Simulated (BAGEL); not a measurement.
# A workflow on BrH3OSi2 (SMILES [SiH3]O[Si]Br)

We compute the energy (singlet BrH3OSi2, HF/aug-cc-pVDZ), then a single-point energy (triplet BrH3OSi2, CASSCF(4,4)/aug-cc-pVDZ) of BrH3OSi2 and its partners. 

The results are computed with BAGEL 1.2.2.

**1. Starting point**

BrH3OSi2: 7 atoms, total charge 0, spin state singlet. As SMILES, `[SiH3]O[Si]Br`. Geometry: relaxed at PBE0-D4/def2-TZVP.

Bond lengths: Si1–O2 1.663 Å, O2–Si3 1.626 Å, Si3–Br4 2.293 Å, Si1–H5 1.482 Å, Si1–H6 1.482 Å, Si1–H7 1.481 Å. Angles: Si1–O2–Si3 144.1°, O2–Si3–Br4 101.7°, O2–Si1–H5 109.6°, O2–Si1–H6 109.5°, O2–Si1–H7 106.8°, H5–Si1–H6 110.5°, H5–Si1–H7 110.2°, H6–Si1–H7 110.2°.

**2. A single-point energy at HF/aug-cc-pVDZ (density fitting with cc-pvtz-jkfit) (run 1)**

Contents of input.json:

```json
{ "bagel" : [

{
  "title" : "molecule",
  "basis" : "aug-cc-pvdz.json",
  "df_basis" : "cc-pvtz-jkfit",
  "geometry" : [
    { "atom" : "Si", "xyz" : [     0.44824304,     1.70472194,     0.05310130 ] },
    { "atom" : "O", "xyz" : [     1.45376631,    -1.17125225,     0.82562134 ] },
    { "atom" : "Si", "xyz" : [     0.75324483,    -4.16249973,     0.73623730 ] },
    { "atom" : "Br", "xyz" : [    -3.10349721,    -4.10675281,    -1.23682575 ] },
    { "atom" : "H", "xyz" : [     0.08220309,     1.85741181,    -2.71856000 ] },
    { "atom" : "H", "xyz" : [    -1.95189811,     2.24650642,     1.38932665 ] },
    { "atom" : "H", "xyz" : [     2.43358930,     3.50336326,     0.86473867 ] }
  ]
},

{ "title" : "hf" },

{ "title" : "print", "file" : "orbitals.molden", "orbitals" : true }

]}
```

The basis set aug-cc-pVDZ is read from a file made from the Basis Set Exchange's data (not shown).

Launch:

```bash
$ BAGEL_NUM_THREADS=1 BAGEL input.json > input.out
```

Standard output:

```text
* using 1 threads per process

  ===============================================================
  ===============================================================

  *** Geometry ***

  { "atom" : "Si", "xyz" : [      0.448243,      1.704722,      0.053101 ] },
  { "atom" : "O", "xyz" : [      1.453766,     -1.171252,      0.825621 ] },
  { "atom" : "Si", "xyz" : [      0.753245,     -4.162500,      0.736237 ] },
  { "atom" : "Br", "xyz" : [     -3.103497,     -4.106753,     -1.236826 ] },
  { "atom" : "H", "xyz" : [      0.082203,      1.857412,     -2.718560 ] },
  { "atom" : "H", "xyz" : [     -1.951898,      2.246506,      1.389327 ] },
  { "atom" : "H", "xyz" : [      2.433589,      3.503363,      0.864739 ] },

  Number of auxiliary basis functions:      618

  Since a DF basis is specified, we compute 2- and 3-index integrals:
    o Being stored without compression. Storage requirement is 0.097 GB

  Number of basis functions:      140
  Number of electrons      :       74

    * METHOD: MOLECULE                             0.44

  *** RHF ***

  === Nuclear Repulsion ===
   377.3988219467

      * DIIS with orbital gradients will be used.

  === RHF iteration (aug-cc-pvdz.json) ===
      0      -3226.73794732          0.01179904           0.22
      1      -3226.86213605          0.01004362           0.32
      2      -3226.96890909          0.00129949           0.22
      3      -3226.97179202          0.00046397           0.21
      4      -3226.97219271          0.00011301           0.23
      5      -3226.97223079          0.00003418           0.22
      6      -3226.97223495          0.00000966           0.21
      7      -3226.97223524          0.00000288           0.21
      8      -3226.97223526          0.00000121           0.20
      9      -3226.97223526          0.00000039           0.20
     10      -3226.97223526          0.00000015           0.21
     11      -3226.97223526          0.00000006           0.23
     12      -3226.97223526          0.00000002           0.21
     13      -3226.97223526          0.00000001           0.20
    * SCF iteration converged.

    * Permanent dipole moment:
           (   -0.454959,    -0.414772,    -0.194365) a.u.

    * METHOD: HF                                   3.48

    * METHOD: PRINT                                0.02

  ===============================================================
```

Wall time 4.5 s (1 thread of Intel Xeon 6975P-C (Granite Rapids), shared host); peak memory 0.29 GiB.

**3. The triplet: a single-point energy at CASSCF(4,4)/aug-cc-pVDZ (density fitting with cc-pvtz-jkfit, 2 states averaged) (run 2)**

Contents of casscf.json:

```json
{ "bagel": [

{
  "title": "molecule",
  "basis": "aug-cc-pvdz.json",
  "df_basis": "cc-pvtz-jkfit",
  "geometry": [
    { "atom": "Si", "xyz": [  0.44824304,  1.70472194,  0.05310130 ] },
    { "atom": "O", "xyz": [  1.45376631, -1.17125225,  0.82562134 ] },
    { "atom": "Si", "xyz": [  0.75324483, -4.16249973,  0.73623730 ] },
    { "atom": "Br", "xyz": [ -3.10349721, -4.10675281, -1.23682575 ] },
    { "atom": "H", "xyz": [  0.08220309,  1.85741181, -2.71856000 ] },
    { "atom": "H", "xyz": [ -1.95189811,  2.24650642,  1.38932665 ] },
    { "atom": "H", "xyz": [  2.43358930,  3.50336326,  0.86473867 ] }
  ]
},
{
  "title": "hf"
},
{
  "title": "casscf",
  "nstate": 2,
  "nact": 4,
  "nclosed": 35,
  "nspin": 2,
  "active": [33, 37, 38, 55],
  "maxiter": 200,
  "natocc": true
},
{
  "title": "print",
  "file": "orbitals.molden",
  "orbitals": true
}

]}
```

The basis set aug-cc-pVDZ is read from a file made from the Basis Set Exchange's data (not shown).

Launch:

```bash
$ BAGEL_NUM_THREADS=1 BAGEL casscf.json > casscf.out
```

Standard output:

```text
* using 1 threads per process

  ===============================================================
  ===============================================================

  *** Geometry ***

  { "atom" : "Si", "xyz" : [      0.448243,      1.704722,      0.053101 ] },
  { "atom" : "O", "xyz" : [      1.453766,     -1.171252,      0.825621 ] },
  { "atom" : "Si", "xyz" : [      0.753245,     -4.162500,      0.736237 ] },
  { "atom" : "Br", "xyz" : [     -3.103497,     -4.106753,     -1.236826 ] },
  { "atom" : "H", "xyz" : [      0.082203,      1.857412,     -2.718560 ] },
  { "atom" : "H", "xyz" : [     -1.951898,      2.246506,      1.389327 ] },
  { "atom" : "H", "xyz" : [      2.433589,      3.503363,      0.864739 ] },

  Number of auxiliary basis functions:      618

[... 21 lines left out ...]
    * SCF iteration converged.
[... 1 line left out ...]
    * Permanent dipole moment:
[... 21 lines left out ...]
    * Using the second-order algorithm

      0  0     -3226.82927624     4.61e-03      0.05
      0  1     -3226.61922596     0.00e+00      0.05

[... 370 lines of this table left out ...]
    124  1     -3226.79431087     0.00e+00      1.23

    * Second-order optimization converged. *

     guess   0:   closed 1...                 open .11.
     guess   1:   closed .1..                 open 1.1.

  === FCI iteration ===

      0  0     -3226.87495490     1.76e-02      0.00
      0  1     -3226.77778124     2.35e-02      0.00

[... 19 lines of this table left out ...]
      7  1 *   -3226.79431087     1.29e-15      0.00

     * ci vector, state   0, <S^2> = 2.0000
       2aa.    -0.9828770434
       2.aa     0.1661098418
       2a.a     0.0507827415
       a2a.     0.0505368287

     * ci vector, state   1, <S^2> = 2.0000
       a2a.     0.9815147297
       abaa     0.1117334523
       a.a2     0.1026927406
       aaab    -0.0749530445
       a2.a     0.0517514129
       2aa.     0.0514506145

    * METHOD: CASSCF                             169.97

    * METHOD: PRINT                                0.02

  ===============================================================
```

Wall time 2.9 min (1 thread of Intel Xeon 6975P-C (Granite Rapids), shared host); peak memory 0.31 GiB.

**4. Results**

```
                                                  quantity           value
                       run 1, HF/aug-cc-pVDZ: total energy  -3226.97224 Eh
                      run 1, HF/aug-cc-pVDZ: dipole moment          1.64 D
                        run 1, HF/aug-cc-pVDZ: HOMO energy        -9.82 eV
                        run 1, HF/aug-cc-pVDZ: LUMO energy         0.55 eV
                      run 1, HF/aug-cc-pVDZ: HOMO–LUMO gap        10.37 eV
                  triplet: energy of the lowest of 2 roots  -3226.88740 Eh
triplet: lowest excitation energy within this active space         2.53 eV
```
